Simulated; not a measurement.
# Pd3PtSe8: a trial structure relaxed

Aim: relax a trial structure of Pd3PtSe8 and see where it ends, then test the end with a random kick.

Method: DFT PBE, scalar-relativistic, plane waves, PAW.

**1. The starting structure**

It takes space group P-1 (No. 2, triclinic). Conventional cell: a = 5.765 Å, b = 5.924 Å, c = 8.959 Å, α = 90.36°, β = 90.36°, γ = 90.02°. Around Pd (site symmetry -1) lie 4 Se at 2.46 Å. Pd (site symmetry -1) is surrounded by 4 Se at 2.46 to 2.47 Å. Pt (site symmetry -1) has 4 Se at 2.45 Å in its first shell of neighbours. Se (site symmetry 1) is surrounded by 1 Se at 2.43 Å and 1 Pt at 2.45 Å and 1 Pd at 2.47 Å. Se (site symmetry 1) is surrounded by 1 Se at 2.42 Å and 2 Pd at 2.46 Å. Se (site symmetry 1) is surrounded by 1 Se at 2.43 Å and 1 Pt at 2.45 Å and 1 Pd at 2.46 Å. Se (site symmetry 1) is surrounded by 1 Se at 2.42 Å and 2 Pd at 2.46 to 2.47 Å.

Coordinates:

```xyz
12
Lattice="5.7654 0.0000 0.0000 -0.0017 5.9241 0.0000 -0.0564 -0.0566 8.9591" Properties=species:S:1:pos:R:3 pbc="T T T"
Pd    0.0000    0.0000    0.0000
Pd    2.8545   -0.0283    4.4795
Pd    2.8818    2.9620    0.0000
Pt   -0.0290    2.9337    4.4795
Se    0.6087    5.1751    5.2242
Se    2.2417    0.7094    0.7398
Se    3.5083    3.6444    3.7411
Se    5.0681    2.1965    8.2196
Se    5.0986    0.6924    3.7348
Se    3.4656    5.1580    8.2193
Se    2.1990    2.2231    5.2180
Se    0.6392    3.6710    0.7395
```

The start is the relaxed end of an invented cell (made as: elements ordered on the sites of the PdSe2 type, Pt/Pd on Pd (P-1, No. 2)), taken up again for a closer look.

**2. Probe: one point on a coarse mesh**

File input.yaml:

```yaml
crystal:
  lattice:
    - [5.765384, 0.0, 0.0]
    - [-0.0016998, 5.9240538, 0.0]
    - [-0.0563853, -0.0565638, 8.9590874]
  atoms:
    - { symbol: Pd, position: [0.0, 0.0, 0.0] }
    - { symbol: Pd, position: [0.5, 0.0, 0.5] }
    - { symbol: Pd, position: [0.5, 0.5, 0.0] }
    - { symbol: Pt, position: [0.0, 0.5, 0.5] }
    - { symbol: Se, position: [0.111543, 0.879141, 0.583122] }
    - { symbol: Se, position: [0.389667, 0.120545, 0.082578] }
    - { symbol: Se, position: [0.612773, 0.619172, 0.417579] }
    - { symbol: Se, position: [0.888147, 0.379536, 0.917462] }
    - { symbol: Se, position: [0.888457, 0.120859, 0.416878] }
    - { symbol: Se, position: [0.610333, 0.879455, 0.917422] }
    - { symbol: Se, position: [0.387227, 0.380828, 0.582421] }
    - { symbol: Se, position: [0.111853, 0.620464, 0.082538] }
basis:
  ecutwfc: 420
kpoints:
  mp_grid: { grid: [4, 4, 2] }
hamiltonian:
  xc: pbe
scf:
  occupations: { method: gaussian, width: 0.1 }
  lower_state_search: "off"
output:
  forces: true
  stress: true
  eigenvalues: true
```

The run is started by

```console
$ dft run input.yaml --threads 4 --pin off --max-ram 8192MiB --backend cpu --events-out ev --progress --plain --runs-dir out
```

The program printed, cut to the lines that bear on the results:

```text
[...]
SCF converged after 9 iterations
Free energy (F): -77197.699661 eV
[...]
E sigma→0 (E₀):  -77197.699661 eV
Fermi energy:    8.828837 eV
[...]
--- Forces (eV/Å), atoms counted from 1 ---
  atom   1  Pd     0.00000000     0.00000000     0.00000000
  atom   2  Pd     0.00000000     0.00000000     0.00000000
  atom   3  Pd     0.00000000     0.00000000     0.00000000
  atom   4  Pt     0.00000000     0.00000000     0.00000000
  atom   5  Se    -0.00000357     0.00439742    -0.00095000
  atom   6  Se    -0.00043310    -0.00124432    -0.00006943
  atom   7  Se    -0.00089741     0.00307073    -0.00120308
  atom   8  Se    -0.00284983    -0.00267137    -0.00129411
[...]
--- Stress (GPa, compression-positive) ---
       -0.009387      -0.011195       0.001770
       -0.011195       0.014073      -0.002978
        0.001770      -0.002979       0.016394
  P = ⅓ Tr σ = 0.0070 GPa (0.070 kbar)
--- Band table (eV; the first three rows and the last of 20) ---
[...]
```

Run time: 6 s. Hardware: 4 threads of Intel Xeon 6975P-C (Granite Rapids), shared host; peak memory 1.3 GiB.

Read-out: pressure 0.0 GPa, largest force 0.00 eV/Å, gap on this mesh 0.81 eV. The coarse relaxation is skipped.

**3. Final relaxation**

Edit input.yaml of step 2 so:

```diff
@@ -21,3 +21,3 @@
 kpoints:
-  mp_grid: { grid: [4, 4, 2] }
+  mp_grid: { grid: [6, 6, 4] }
 hamiltonian:
@@ -25,4 +25,3 @@
 scf:
-  occupations: { method: gaussian, width: 0.1 }
-  lower_state_search: "off"
+  occupations: { method: gaussian, width: 0.02 }
 output:
@@ -31 +30,6 @@
   eigenvalues: true
+relax:
+  adjacent_minimum: "off"
+  f_tol: 0.01
+  max_steps: 80
+  cell: { stress_tol: 0.05 }
```

The run is started by

```console
$ dft run input.yaml --threads 4 --pin off --max-ram 8192MiB --backend cpu --events-out ev --progress --plain --runs-dir out
```

The program printed:

```text
Warning: RAYON_NUM_THREADS=4 ignored (pool sized by the plan → 4); use --threads N
Engine: dft, x86_64-unknown-linux-gnu
Pseudopotentials: kind: paw
Pseudopotential: Pd, paw, valence charge 18, recommended cutoff 420 eV (normal), Pd.paw
Pseudopotential: Pt, paw, valence charge 18, recommended cutoff 420 eV (normal), Pt.paw
Pseudopotential: Se, paw, valence charge 16, recommended cutoff 420 eV (normal), Se.paw
Functional definition: PBE
  parameter kappa = 0.804
  parameter beta = 0.06672455060314922
  exchange = pbe_x(kappa = kappa, mu = beta*pi^2/3)
  correlation = pbe_c(beta = beta)
Crystal: 12 atoms, lattice volume = 305.993 Å³
Basis set: ecut = 420 eV, 5977 PW (Γ), exchange–correlation on 80×80×120 points (8 copies of the dense FFT grid, shifted against one another)
Bands: 120, of which v1, the nominal top of the filled ones, is band 100 counted from 1 (99 counted from 0)
Symmetry: 2 space group operations
Space group: P-1 (ITA 2), of the structure as read, at distance tolerance 6.7e-5 Å
k-points: 76 of 144
Non-local potential: Pd, projectors of the file, l = 0: 2, l = 1: 2, l = 2: 2, l = 3: 1
Non-local potential: Pt, projectors of the file, l = 0: 3, l = 1: 2, l = 2: 2, l = 3: 1
Non-local potential: Se, projectors of the file, l = 0: 2, l = 1: 2, l = 2: 3, l = 3: 1
PAW form: soft (Blöchl's): semilocal exchange-correlation on the pseudo side does not see the compensation charge
PAW one-centre angular grid: Pd, 590 points (default); XC on 64 Gauss nodes
PAW one-centre angular grid: Pt, 590 points (default); XC on 64 Gauss nodes
PAW one-centre angular grid: Se, 590 points (default); XC on 64 Gauss nodes
Initial density: superposition of atomic densities (neutral atoms: chi_scale 0, normalization atom), corrected by the library's trained network
Initial wavefunctions: pseudopotential atomic-orbital guess
Functional: x = pbe(κ = 0.804, μ = 0.2195149727645171), c = pbe(β = 0.06672455060314922)
SCF iter   1: F=—  HF=-77197.700856 eV  |F-HF|=—  |Δ(HF+E_count)|=         —  Δρ=3.53e-3  dr2=2.89e-2  ethr=1.77e-3  ⟨swp⟩=5.9  Hψ=32890  notcnv=0  defer=53
preconditioner: auto → Resta (q_TF=auto, 2.542 Å⁻¹)  ε∞=5.7  [insulator: Δε(μ)=0.794 eV  Ē_g=9.228 eV  σ=0.020 eV  W_gap=1.00  n_scr=92 (ndim 8)  ℏωp=19.9 eV  f_vac=0.171  D(μ)=0.00/eV (n_scr^D=0)  ε∞_Penn≈5.7]
SCF iter   2: F=—  HF=-77197.701642 eV  |F-HF|=—  |Δ(HF+E_count)|=   7.86e-4  Δρ=1.82e-3  dr2=7.30e-3  ethr=1.44e-5  ⟨swp⟩=2.0  Hψ=18164  notcnv=0  defer=912
SCF iter   3: F=—  HF=-77197.701395 eV  |F-HF|=—  |Δ(HF+E_count)|=   2.47e-4  Δρ=9.58e-4  dr2=1.89e-3  ethr=3.65e-6  ⟨swp⟩=2.0  Hψ=15757  notcnv=0  defer=912
SCF iter   4: F=—  HF=-77197.701686 eV  |F-HF|=—  |Δ(HF+E_count)|=   2.91e-4  Δρ=1.91e-4  dr2=1.14e-4  ethr=9.46e-7  ⟨swp⟩=2.0  Hψ=12035  notcnv=0  defer=912
SCF iter   5: F=—  HF=-77197.701730 eV  |F-HF|=—  |Δ(HF+E_count)|=   4.39e-5  Δρ=1.24e-4  dr2=6.21e-5  ethr=5.69e-8  ⟨swp⟩=2.0  Hψ=15200  notcnv=0  defer=912
SCF iter   6: F=—  HF=-77197.701406 eV  |F-HF|=—  |Δ(HF+E_count)|=   3.24e-4  Δρ=3.61e-5  dr2=5.10e-6  ethr=3.11e-8  ⟨swp⟩=2.0  Hψ=10907  notcnv=0  defer=912
SCF iter   7: F=—  HF=-77197.701410 eV  |F-HF|=—  |Δ(HF+E_count)|=   4.00e-6  Δρ=2.05e-5  dr2=1.64e-6  ethr=2.55e-9  ⟨swp⟩=2.0  Hψ=11098  notcnv=0  defer=912
SCF iter   8: F=—  HF=-77197.701410 eV  |F-HF|=—  |Δ(HF+E_count)|=   5.38e-7  Δρ=7.69e-6  dr2=2.15e-7  ethr=8.18e-10  ⟨swp⟩=2.0  Hψ=15504  notcnv=0  defer=912
SCF iter   9: F=-77197.701410 eV  HF=-77197.701410 eV  |F-HF|=4.14e-8  |Δ(HF+E_count)|=   1.85e-7  Δρ=4.52e-6  dr2=8.64e-8  ethr=5.00e-11  ⟨swp⟩=9.1  Hψ=38564  notcnv=0
SCF 1 converged in 9 iterations: F = -77197.701410 eV  dr2 = 8.64e-8
relax step   1: F+E_penalty+E_count = -77197.70141043 eV  Δ(F+E_penalty+E_count) = +0.000e0 eV  max|allowed force component| = 3.532e-3 eV/Å  Δτ_max = 0.0000 Å  P = +0.000 GPa  Ω = 305.993 Å³  (9 SCF iters, dr2 threshold 1.00e-7 eV, accepted)
Initial density: handed on by an earlier stage of this run
Initial wavefunctions: pseudopotential atomic-orbital guess (no wavefunctions were taken with the density)
iter 1 solved again at ethr=5.42e-8 eV; its pass at ethr=3.10e-3 eV (dr2=1.08e-4 eV) is discarded
SCF iter   1: F=—  HF=-77197.701747 eV  |F-HF|=—  |Δ(HF+E_count)|=         —  Δρ=4.59e-6  dr2=8.69e-8  ethr=5.42e-8  ⟨swp⟩=3.2  Hψ=58102  notcnv=0
preconditioner: auto → Resta (q_TF=auto, 2.542 Å⁻¹)  ε∞=5.6  [insulator: Δε(μ)=0.776 eV  Ē_g=9.235 eV  σ=0.020 eV  W_gap=1.00  n_scr=92 (ndim 8)  ℏωp=19.9 eV  f_vac=0.174  D(μ)=0.00/eV (n_scr^D=0)  ε∞_Penn≈5.6]
SCF iter   2: F=—  HF=-77197.701410 eV  |F-HF|=—  |Δ(HF+E_count)|=   3.37e-4  Δρ=2.67e-6  dr2=3.06e-8  ethr=4.35e-11  ⟨swp⟩=2.2  Hψ=16698  notcnv=0
SCF iter   3: F=—  HF=-77197.701410 eV  |F-HF|=—  |Δ(HF+E_count)|=   1.32e-9  Δρ=1.07e-6  dr2=5.21e-9  ethr=1.53e-11  ⟨swp⟩=2.0  Hψ=10827  notcnv=0
SCF iter   4: F=—  HF=-77197.701410 eV  |F-HF|=—  |Δ(HF+E_count)|=   1.24e-8  Δρ=7.09e-7  dr2=2.03e-9  ethr=2.61e-12  ⟨swp⟩=2.0  Hψ=12464  notcnv=0
SCF iter   5: F=-77197.701410 eV  HF=-77197.701410 eV  |F-HF|=1.02e-10  |Δ(HF+E_count)|=  1.02e-10  Δρ=3.09e-7  dr2=1.16e-10  ethr=1.00e-12  ⟨swp⟩=3.1  Hψ=36156  notcnv=0
SCF 2 converged in 5 iterations: F = -77197.701410 eV  dr2 = 1.16e-10
relax step   2: F+E_penalty+E_count = -77197.70141049 eV  Δ(F+E_penalty+E_count) = -6.340e-8 eV  max|allowed force component| = 3.535e-3 eV/Å  Δτ_max = 0.0000 Å  P = +0.000 GPa  Ω = 305.993 Å³  stress off target by 1.48e-2 GPa  SCF on the basis re-selected at this cell (its energy is not comparable with the rows above)  (5 SCF iters)
basis re-selected at this cell: Δ(F+E_penalty+E_count) = -6.340e-8 eV, ΔP = -0.000 GPa vs the last step (what re-selecting the basis moved, of the pressure what is left beyond the Pulay correction that the steps carried, after the strain that the cell walked since its last selection, with what the two solves' SCF thresholds leave and, on support functions, any second-order correction that the steps lacked; it is no measure of the basis error at this ecutwfc). This SCF's stress stands 1.48e-2 GPa from its target on what of the cell is left free (relax.cell.stress_tol is 5.00e-2 GPa) and its largest allowed force component is 3.54e-3 eV/Å (relax.f_tol is 1.00e-2 eV/Å): within both
SCF converged after 5 iterations
Free energy (F): -77197.701410 eV
Harris-Foulkes:  -77197.701410 eV  (|F-HF|=1.02e-10)
Internal energy: -77197.701410 eV  (E = F + TS)
E sigma→0 (E₀):  -77197.701410 eV
Fermi energy:    8.799687 eV
--- Per-component energies (eV) ---
  E_band       = -4498.441406
  E_kinetic    = 3119.586331
  E_local      = -32780.951258  (includes V_loc(G=0)·N_el)
  E_nonlocal   = -3903.945212
  E_hartree    = 15162.104415
  E_xc         = -1596.372916
  E_vxc        = -1716.111565  (∫ρ·V_xc dr)
  E_paw        = -36003.774017  (= ΣΔE_a)
  E_vpaw       = 458.775649  (= ΣTr[D̂ρ^β])
  E_aug_tail   = -0.003894  (compensation charges beyond the density's cutoff)
  E_ewald      = -21194.344859
  E_smearing   = -0.000000  (= −TS)
  E_closure    = -0.000000  (closes the sum)
  Σ components = -77197.701410   (vs F -77197.701410, Δ=0.00e0)
--- Forces (eV/Å), atoms counted from 1 ---
  atom   1  Pd     0.00000000     0.00000000     0.00000000
  atom   2  Pd     0.00000000     0.00000000     0.00000000
  atom   3  Pd     0.00000000     0.00000000     0.00000000
  atom   4  Pt     0.00000000     0.00000000     0.00000000
  atom   5  Se    -0.00021013     0.00184914    -0.00151730
  atom   6  Se     0.00009297    -0.00049009    -0.00101524
  atom   7  Se     0.00085899     0.00353537    -0.00098573
  atom   8  Se    -0.00200651    -0.00312389    -0.00063646
  atom   9  Se     0.00021013    -0.00184914     0.00151730
  atom  10  Se    -0.00009297     0.00049009     0.00101524
  atom  11  Se    -0.00085899    -0.00353537     0.00098573
  atom  12  Se     0.00200651     0.00312389     0.00063646
  max |Σ_I F_I| component: 4.34e-19 eV/Å
--- Stress (GPa, compression-positive) ---
       -0.002051      -0.010016       0.000479
       -0.010016       0.008312      -0.002892
        0.000479      -0.002892      -0.005209
  P = ⅓ Tr σ = 0.0004 GPa (0.004 kbar)
--- Band table (eV; the first three rows and the last of 76) ---
  k-point 0: bands = ["-89.4663", "-75.7703", "-75.7622", "-75.7582", "-44.0153", "-43.9548", "-43.1719", "-41.7843", "-41.7754", "-41.7713", "-41.7379", "-41.7302", "-41.7263", "-41.0206", "-41.0087", "-41.0052", "-39.8866", "-39.8783", "-39.8383", "-39.8299", "-39.8267", "-39.8213", "-39.8175", "-39.8125", "-39.7791", "-39.7776", "-39.7693", "-39.7692", "-39.7620", "-39.7532", "-39.7249", "-39.7153", "-39.7139", "-39.7066", "-39.7040", "-39.6964", "-39.6713", "-39.6644", "-39.6622", "-39.6587", "-39.6573", "-39.6560", "-39.6545", "-39.6520", "-39.6513", "-39.6487", "-39.6452", "-39.6444", "-39.5496", "-39.5433", "-39.5427", "-39.5409", "-39.5385", "-39.5346", "-39.5340", "-39.5299", "-6.6118", "-6.3915", "-5.6660", "-5.5486", "-3.7176", "-3.4814", "-3.3469", "-3.1545", "2.2597", "2.5737", "3.1208", "3.3410", "3.5773", "3.7447", "3.8537", "3.8570", "4.1115", "4.2530", "4.3804", "4.4502", "4.9248", "5.1022", "5.3042", "5.4826", "5.5789", "5.7468", "5.7765", "5.8290", "5.8698", "5.9520", "6.1751", "6.2363", "6.2802", "6.3000", "6.3062", "6.3709", "6.7474", "6.9735", "7.1386", "7.1619", "7.5079", "7.6398", "7.7131", "8.4121", "9.9152", "9.9631", "10.1036", "10.1949", "10.2265", "10.4140", "11.0215", "11.6318", "12.5124", "12.8751", "13.1537", "13.3478", "13.8483", "14.1903", "14.3613", "15.5861", "15.9202", "16.4274", "16.5339", "16.5961"]
  k-point 1: bands = ["-89.4663", "-75.7703", "-75.7622", "-75.7582", "-44.0153", "-43.9548", "-43.1719", "-41.7843", "-41.7754", "-41.7713", "-41.7379", "-41.7302", "-41.7263", "-41.0206", "-41.0087", "-41.0052", "-39.8866", "-39.8783", "-39.8383", "-39.8299", "-39.8267", "-39.8213", "-39.8175", "-39.8125", "-39.7791", "-39.7776", "-39.7693", "-39.7692", "-39.7620", "-39.7532", "-39.7249", "-39.7153", "-39.7139", "-39.7066", "-39.7040", "-39.6964", "-39.6713", "-39.6644", "-39.6622", "-39.6587", "-39.6573", "-39.6560", "-39.6545", "-39.6520", "-39.6513", "-39.6487", "-39.6452", "-39.6444", "-39.5496", "-39.5433", "-39.5427", "-39.5409", "-39.5385", "-39.5346", "-39.5340", "-39.5299", "-6.6014", "-6.4041", "-5.6656", "-5.5489", "-3.7011", "-3.4952", "-3.3417", "-3.1605", "2.2631", "2.5705", "3.1165", "3.3421", "3.5607", "3.7170", "3.8246", "3.8383", "4.1443", "4.3255", "4.3567", "4.4781", "4.9702", "5.1258", "5.2692", "5.3842", "5.6680", "5.7605", "5.7800", "5.8357", "5.8605", "5.9605", "6.0497", "6.1611", "6.2775", "6.3136", "6.3407", "6.3641", "6.8900", "7.0841", "7.1713", "7.2463", "7.4678", "7.6218", "7.6960", "8.2287", "9.7650", "9.9908", "10.0362", "10.1497", "10.2124", "10.3325", "11.1063", "11.6031", "12.7315", "12.9251", "13.1936", "13.5933", "13.8632", "14.0684", "14.1198", "15.6350", "15.9411", "16.5666", "16.5971", "16.8439"]
  k-point 2: bands = ["-89.4663", "-75.7703", "-75.7622", "-75.7582", "-44.0153", "-43.9548", "-43.1719", "-41.7843", "-41.7754", "-41.7713", "-41.7379", "-41.7302", "-41.7263", "-41.0206", "-41.0087", "-41.0052", "-39.8866", "-39.8783", "-39.8383", "-39.8299", "-39.8267", "-39.8213", "-39.8175", "-39.8125", "-39.7791", "-39.7776", "-39.7693", "-39.7692", "-39.7620", "-39.7532", "-39.7249", "-39.7153", "-39.7139", "-39.7066", "-39.7040", "-39.6964", "-39.6713", "-39.6644", "-39.6622", "-39.6587", "-39.6573", "-39.6560", "-39.6545", "-39.6520", "-39.6513", "-39.6487", "-39.6452", "-39.6444", "-39.5496", "-39.5433", "-39.5427", "-39.5409", "-39.5385", "-39.5346", "-39.5340", "-39.5299", "-6.5894", "-6.4183", "-5.6652", "-5.5492", "-3.6821", "-3.5115", "-3.3361", "-3.1669", "2.2666", "2.5672", "3.1123", "3.3436", "3.5424", "3.6927", "3.8016", "3.8237", "4.1846", "4.3169", "4.4074", "4.4934", "5.0368", "5.1782", "5.2092", "5.2884", "5.7466", "5.7857", "5.8051", "5.8090", "5.8778", "5.9269", "6.0015", "6.0224", "6.3172", "6.3372", "6.3428", "6.3494", "7.0837", "7.0995", "7.3159", "7.3191", "7.4362", "7.4722", "7.8696", "7.9010", "9.6728", "9.9097", "10.0336", "10.0839", "10.2139", "10.2573", "11.2094", "11.5364", "12.9520", "13.1172", "13.2716", "13.3706", "13.9297", "14.0375", "14.5716", "14.6987", "16.5591", "16.6027", "16.6355", "16.7763"]
  k-point 75: bands = ["-89.4663", "-75.7703", "-75.7622", "-75.7582", "-44.0153", "-43.9549", "-43.1718", "-41.7843", "-41.7754", "-41.7714", "-41.7379", "-41.7303", "-41.7264", "-41.0205", "-41.0087", "-41.0052", "-39.8847", "-39.8762", "-39.8393", "-39.8310", "-39.8286", "-39.8202", "-39.8194", "-39.8114", "-39.7781", "-39.7769", "-39.7697", "-39.7672", "-39.7618", "-39.7529", "-39.7261", "-39.7167", "-39.7158", "-39.7060", "-39.7053", "-39.6952", "-39.6720", "-39.6629", "-39.6628", "-39.6602", "-39.6557", "-39.6549", "-39.6542", "-39.6530", "-39.6527", "-39.6476", "-39.6453", "-39.6448", "-39.5480", "-39.5450", "-39.5414", "-39.5396", "-39.5392", "-39.5363", "-39.5328", "-39.5310", "-5.8414", "-5.8391", "-5.7659", "-5.7620", "-4.1300", "-3.9924", "-3.7864", "-3.7734", "2.2974", "2.3849", "2.7390", "2.7411", "3.8523", "3.9741", "3.9821", "4.0396", "4.0966", "4.0976", "4.1064", "4.1118", "5.4402", "5.5502", "5.6186", "5.6225", "6.1986", "6.2379", "6.2550", "6.2571", "6.4520", "6.4721", "6.4761", "6.4794", "6.4894", "6.5847", "6.6859", "6.7016", "6.9304", "7.0632", "7.0882", "7.1214", "7.2752", "7.3458", "7.4118", "7.4271", "9.4704", "9.4869", "9.5184", "10.0171", "10.9491", "11.0486", "11.0703", "11.1033", "13.1029", "13.2132", "13.2471", "13.2775", "13.6509", "14.5631", "14.5655", "14.6475", "16.2333", "16.2691", "16.3262", "16.3472"]
--- Relaxed structure (1 steps of the walk, 1 accepted, 1 SCFs on fresh bases) ---
  F+E_penalty+E_count = -77197.70141049 eV   max|allowed force component| = 3.535e-3 eV/Å   (the final SCF, on the basis selected at the relaxed cell)
  cell:  # Å, volume = 305.9927 Å³
    - [5.765384, 0.0, 0.0]
    - [-0.0016998, 5.9240538, 0.0]
    - [-0.0563853, -0.0565638, 8.9590874]
  atoms:
    - { symbol: Pd, position: [0.0, 0.0, 0.0] }
    - { symbol: Pd, position: [0.5, 0.0, 0.5000000000000001] }
    - { symbol: Pd, position: [0.5, 0.5000000000000001, 0.0] }
    - { symbol: Pt, position: [8.673617379884035e-19, 0.5, 0.5000000000000001] }
    - { symbol: Se, position: [0.11154300000000002, 0.8791410000000001, 0.5831220000000001] }
    - { symbol: Se, position: [0.3896670000000001, 0.12054500000000001, 0.08257800000000001] }
    - { symbol: Se, position: [0.612773, 0.6191720000000001, 0.41757900000000003] }
    - { symbol: Se, position: [0.888147, 0.379536, 0.9174620000000001] }
    - { symbol: Se, position: [0.8884570000000003, 0.120859, 0.4168780000000001] }
    - { symbol: Se, position: [0.610333, 0.8794550000000002, 0.9174220000000002] }
    - { symbol: Se, position: [0.387227, 0.38082800000000006, 0.5824210000000001] }
    - { symbol: Se, position: [0.111853, 0.6204640000000001, 0.08253800000000001] }
```

Wall time 45 s (4 threads of Intel Xeon 6975P-C (Granite Rapids), shared host); peak memory 2.2 GiB.

Step by step:

| step | energy from step 1 (eV/cell) | largest force component (eV/Å) | pressure (GPa) | volume (Å³) |
| --- | --- | --- | --- | --- |
| 1 | 0.0000 | 0.0035 | 0.00 | 305.99 |
| 2 | 0.0000 | 0.0035 | 0.00 | 305.99 |

Step 1 is the start. Step 2 repeats the geometry before it on a plane-wave basis chosen anew for that cell, so its energy need not be comparable with the rows above.

|  | before | after | change |
| --- | --- | --- | --- |
| a (Å) | 5.765 | 5.765 | 0.0 % |
| b (Å) | 5.924 | 5.924 | 0.0 % |
| c (Å) | 8.959 | 8.959 | 0.0 % |
| volume (Å³/atom) | 25.50 | 25.50 | 0.0 % |
| shortest distance (Å) | 2.416 | 2.416 | 0.0 % |
| space group (0.01 Å) | P-1 | P-1 | same |

Forces and stress were held to the start's 2 operations: a distortion of lower symmetry was not tested.

(Continued in part 2 of 3.)
